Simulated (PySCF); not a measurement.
# C₆H₈O₂: runs on many settings, part 2 of 2

PySCF 2.14.0. Atoms count from 0.

### Step 6. Spin-spin couplings: wB97X-D/pcSseg-1 in chloroform

The job: settings as JSON, then the geometry in Å.

```
{"job": {"kind": "j", "xc": "wB97X-D", "basis": "pcSseg-1", "solvent": "chloroform"}, "charge": 0, "multiplicity": 1}
C     -0.590832     1.650061    -0.933475
C     -0.527943     0.599524    -0.127795
C     -1.734197    -0.010009     0.520251
C      0.772551    -0.018928     0.204377
C      1.781231     0.661179     0.747173
C      0.985384    -1.458087    -0.099889
O      1.892608    -2.125471     0.328265
O      0.072601    -1.958728    -0.946553
H      0.289535     2.064571    -1.393898
H     -1.528796     2.117827    -1.179098
H     -1.901915    -1.014238     0.136136
H     -2.617591     0.591635     0.324624
H     -1.583801    -0.082841     1.596977
H      2.715649     0.172616     0.967411
H      1.692413     1.707433     0.982691
H      0.275504    -2.887600    -1.138609
```

Level: wB97X-D/pcSseg-1 indirect spin-spin coupling, non-relativistic, IEF-PCM chloroform.

What it wrote:

```text
coarse grid: 13648 points
cycle   1  E = -383.4672839608  dE =  1.514e+00  |g| = 9.716e-01  |ddm| = 3.649e+00
cycle   2  E = -383.3783925863  dE =  8.889e-02  |g| = 1.262e+00  |ddm| = 1.552e+00
cycle   3  E = -383.6445773663  dE = -2.662e-01  |g| = 1.330e-01  |ddm| = 9.233e-01
cycle   4  E = -383.6472621900  dE = -2.685e-03  |g| = 6.573e-02  |ddm| = 1.219e-01
cycle   5  E = -383.6479956993  dE = -7.335e-04  |g| = 1.146e-02  |ddm| = 4.909e-02
cycle   6  E = -383.6480279455  dE = -3.225e-05  |g| = 3.286e-03  |ddm| = 1.414e-02
cycle   7  E = -383.6480311244  dE = -3.179e-06  |g| = 1.154e-03  |ddm| = 4.522e-03
final grid: 132640 points
cycle   8  E = -383.7170952333  dE = -1.810e-04  |g| = 4.284e-03  |ddm| = 4.237e-02
cycle   9  E = -383.7170987505  dE = -3.517e-06  |g| = 3.054e-03  |ddm| = 9.339e-03
cycle  10  E = -383.7171006150  dE = -1.864e-06  |g| = 8.296e-04  |ddm| = 2.468e-03
cycle  11  E = -383.7171007774  dE = -1.623e-07  |g| = 3.314e-04  |ddm| = 1.260e-03
cycle  12  E = -383.7171008042  dE = -2.678e-08  |g| = 8.502e-05  |ddm| = 3.604e-04
cycle  13  E = -383.7171008063  dE = -2.093e-09  |g| = 6.023e-05  |ddm| = 1.114e-04
cycle  14  E = -383.7171008071  dE = -8.785e-10  |g| = 7.867e-06  |ddm| = 8.251e-05
converged SCF energy = -383.7171008071

Indirect spin-spin couplings (Hz)
  i      j    bonds     total        FC       PSO       DSO        SD
  0 C    1 C    1     91.617   101.087    -9.683     0.212         -
  0 C    2 C    2      0.528     0.877    -0.308    -0.040         -
  0 C    3 C    2     -1.594    -1.459    -0.144     0.009         -
  0 C    4 C    3      5.509     5.525    -0.003    -0.013         -
  0 C    5 C    3      3.947     3.930     0.042    -0.024         -
  0 C    8 H    1    151.859   150.678     0.487     0.694         -
  0 C    9 H    1    153.423   152.250     0.506     0.667         -
  0 C   10 H    3      7.090     7.253     0.175    -0.338         -
  0 C   11 H    3      4.573     4.909    -0.373     0.037         -
  0 C   12 H    3      6.642     6.793     0.254    -0.405         -
  0 C   13 H    4     -1.271    -1.201     0.257    -0.326         -
  0 C   14 H    4     -1.451    -1.427    -0.155     0.131         -
  1 C    2 C    1     51.265    52.187    -1.163     0.241         -
  1 C    3 C    1     63.977    65.559    -1.908     0.326         -
  1 C    4 C    2     -2.883    -2.646    -0.235    -0.001         -
  1 C    5 C    2     -0.050    -0.056    -0.078     0.084         -
  1 C    6 O    3     -0.740    -0.692    -0.091     0.043         -
  1 C    7 O    3      0.394     0.351     0.087    -0.044         -
  1 C    8 H    2     -3.441    -1.537    -1.541    -0.363         -
  1 C    9 H    2     -2.964    -1.077    -1.511    -0.377         -
  1 C   10 H    2     -8.383    -8.434     0.021     0.030         -
  1 C   11 H    2     -3.123    -2.795    -0.273    -0.056         -
  1 C   12 H    2     -7.151    -7.118    -0.031    -0.002         -
  1 C   13 H    3      7.039     7.162     0.283    -0.406         -
  1 C   14 H    3      4.670     4.739    -0.193     0.125         -
  2 C    3 C    2      0.695     0.824    -0.170     0.041         -
  2 C    4 C    3      2.913     2.820     0.145    -0.052         -
  2 C    5 C    3      0.558     0.546    -0.032     0.044         -
  2 C    7 O    4     -1.734    -1.733     0.023    -0.024         -
  2 C    8 H    3      7.633     7.785     0.339    -0.490         -
  2 C    9 H    3      5.209     5.342    -0.127    -0.006         -
  2 C   10 H    1    132.121   130.172     1.179     0.771         -
  2 C   11 H    1    131.670   129.735     1.229     0.706         -
  2 C   12 H    1    131.227   129.197     1.303     0.727         -
  2 C   13 H    4     -0.479    -0.447     0.265    -0.297         -
  2 C   14 H    4     -0.938    -0.919     0.132    -0.151         -
  3 C    4 C    1     90.451   100.066    -9.845     0.230         -
  3 C    5 C    1     81.103    82.776    -2.063     0.390         -
  3 C    6 O    2     -1.819    -2.183     0.346     0.018         -
  3 C    7 O    2    -16.930   -17.169     0.262    -0.023         -
  3 C    8 H    3      5.299     5.323    -0.203     0.179         -
  3 C    9 H    3      8.295     8.393     0.303    -0.401         -
  3 C   10 H    3      1.849     1.892    -0.137     0.094         -
  3 C   11 H    3      5.561     5.607     0.294    -0.340         -
  3 C   12 H    3      2.460     2.368    -0.122     0.215         -
  3 C   13 H    2     -5.073    -3.157    -1.622    -0.294         -
  3 C   14 H    2     -2.084    -0.234    -1.536    -0.314         -
  3 C   15 H    3      5.763     5.926     0.505    -0.668         -
  4 C    5 C    2     -0.852    -1.100     0.211     0.037         -
  4 C    6 O    3     -2.095    -2.153     0.055     0.003         -
  4 C    7 O    3     -2.277    -1.613    -0.712     0.049         -
  4 C    8 H    4     -1.470    -1.432    -0.185     0.148         -
  4 C    9 H    4     -1.305    -1.224     0.248    -0.329         -
  4 C   10 H    4     -1.270    -1.245     0.275    -0.299         -
  4 C   11 H    4      0.763     0.808     0.264    -0.309         -
  4 C   12 H    4     -0.966    -0.955     0.020    -0.032         -
  4 C   13 H    1    156.947   156.280    -0.027     0.694         -
  4 C   14 H    1    158.260   157.644    -0.051     0.667         -
  4 C   15 H    4      0.769     0.806     0.472    -0.508         -
  5 C    6 O    1      3.847    -9.586    13.557    -0.123         -
  5 C    7 O    1     15.715     9.063     6.813    -0.162         -
  5 C    8 H    4     -1.021    -1.041     0.045    -0.025         -
  5 C    9 H    4     -0.401    -0.361     0.193    -0.233         -
  5 C   10 H    4     -0.892    -0.936    -0.251     0.295         -
  5 C   11 H    4     -0.154    -0.130     0.204    -0.228         -
  5 C   12 H    4     -0.521    -0.588    -0.070     0.136         -
  5 C   13 H    3      5.509     5.664    -0.355     0.201         -
  5 C   14 H    3      9.638     9.711     0.278    -0.352         -
  5 C   15 H    2     -3.705    -2.141    -1.112    -0.452         -
  6 O   13 H    4      0.372     0.367     0.173    -0.168         -
  6 O   14 H    4      0.311     0.433    -0.329     0.207         -
  6 O   15 H    3      2.184    -0.211     2.381     0.015         -
  7 O   10 H    5     -0.246    -0.279     0.334    -0.301         -
  7 O   14 H    4     -1.388    -1.304    -0.282     0.199         -
  7 O   15 H    1    -82.807   -73.467    -8.934    -0.406         -
  8 H    9 H    2     -1.658    -1.550     3.246    -3.354         -
  8 H   10 H    4     -2.742    -2.443     1.351    -1.651         -
  8 H   12 H    4     -1.929    -1.627     1.424    -1.726         -
  8 H   14 H    5      0.466     0.313    -0.977     1.130         -
  8 H   15 H    6     -0.248    -0.017     1.113    -1.344         -
  9 H   10 H    4     -2.783    -2.580     0.745    -0.948         -
  9 H   12 H    4     -2.175    -1.925     1.033    -1.283         -
  9 H   13 H    5     -0.328    -0.064     1.221    -1.486         -
  9 H   15 H    6     -0.253    -0.021     1.157    -1.390         -
 10 H   11 H    2    -12.327   -12.240     2.319    -2.406         -
 10 H   12 H    2    -14.908   -14.895     2.230    -2.244         -
 10 H   13 H    5     -0.179     0.025     0.942    -1.147         -
 11 H   12 H    2    -11.122   -10.991     2.416    -2.547         -
 11 H   14 H    5     -0.283    -0.146     0.616    -0.753         -
 11 H   15 H    6     -0.251    -0.025     1.311    -1.537         -
 12 H   14 H    5      0.210     0.262     0.011    -0.064         -
 12 H   15 H    6     -0.208     0.009     1.159    -1.376         -
 13 H   14 H    2     -2.125    -1.951     3.186    -3.359         -
 14 H   15 H    5      0.408     0.704     1.556    -1.852         -
```

Wall time 40 s (1 thread of Arm Neoverse V1, shared host); peak memory 0.97 GiB.

This basis has no tight s functions, so the Fermi-contact terms are rough.

Key values: J(C4,H14) 158.3 Hz, J(C4,H13) 156.9 Hz, J(C0,H9) 153.4 Hz (means over like pairs).

### Step 7. Side by side: NMR shifts

Shifts (ppm) of some atoms, chosen among heavy atoms and hydrogens apart, means over like atoms, with basis size and wall time:

```csv
run,C5,C1,C4,H15,H10,O6,O7,functions,time
PBE/pcSseg-1,167.0,154.8,133.6,6.02,2.18,422.9,223.8,176,36 s
BP86/pcseg-1,163.7,152.3,130.7,5.84,2.24,388.6,207.3,152,29 s
```

### Step 8. Side by side: spin-spin couplings

Couplings (Hz), each a mean over the pairs like the one named, with basis size and wall time:

```csv
run,C4–H14,C4–H13,C0–H9,C0–H8,C2–H10,C0–C1,C3–C4,functions,time
PBE0/6-311G**,148.3,147.9,142.6,144.2,117.4,80.0,78.7,192,33 s
wB97X-D/pcSseg-1 in chloroform,158.3,156.9,153.4,151.9,131.7,91.6,90.5,176,40 s
```

### Step 9. Results

What follows sums up all 2 parts.

```
                                                             quantity                                        value
                                13C shifts against TMS (PBE/pcSseg-1)  167.0, 154.8, 151.8, 133.6, 119.2, 25.9 ppm
1H shifts against TMS (PBE/pcSseg-1, means over atoms taken as alike)       6.53, 6.02, 5.92, 5.25, 5.17, 2.18 ppm
                                17O shifts against H2O (PBE/pcSseg-1)                             422.9, 223.8 ppm
                                     lowest singlet (HCTH407/cc-pVDZ)                  4.05 eV (306 nm), f = 0.008
                                                       lowest triplet                                      3.52 eV
                        largest coupling of the table (PBE0/6-311G**)                     1J(C,H) C4–H14, 148.3 Hz
                                             range of the shift of O6                           388.6 to 422.9 ppm
                             range of J(C4,H14), mean over like pairs                            148.3 to 158.3 Hz
```

In words: Single values in the summary come from the first sound run of each kind (PBE/pcSseg-1; HCTH407/cc-pVDZ; PBE0/6-311G**), which need not be the best level. The most deshielded carbon is C5 (carboxylic acid carbon), at 167.0 ppm: it is a carbonyl in resonance with an O or N lone pair, the region of acids, esters and amides. At PBE/pcSseg-1: The largest span, 550 ppm, is at O6, where the paramagnetic term is -489 ppm. In the run at PBE0/6-311G**, the largest coupling of the table is C4–H14, 148.3 Hz, of which the Fermi-contact term gives 147.6 Hz. Couplings across rotatable bonds belong to this one conformer; where others are populated, the observed values are averages. Across the 2 runs the shift of O6 moves most, between 388.6 (BP86/pcseg-1) and 422.9 ppm (PBE/pcSseg-1). The coupling C4–H14, as a mean over pairs of its kind, runs from 148.3 Hz (PBE0/6-311G**) to 158.3 Hz (wB97X-D/pcSseg-1 in chloroform). Couplings from bases without tight functions are rough.
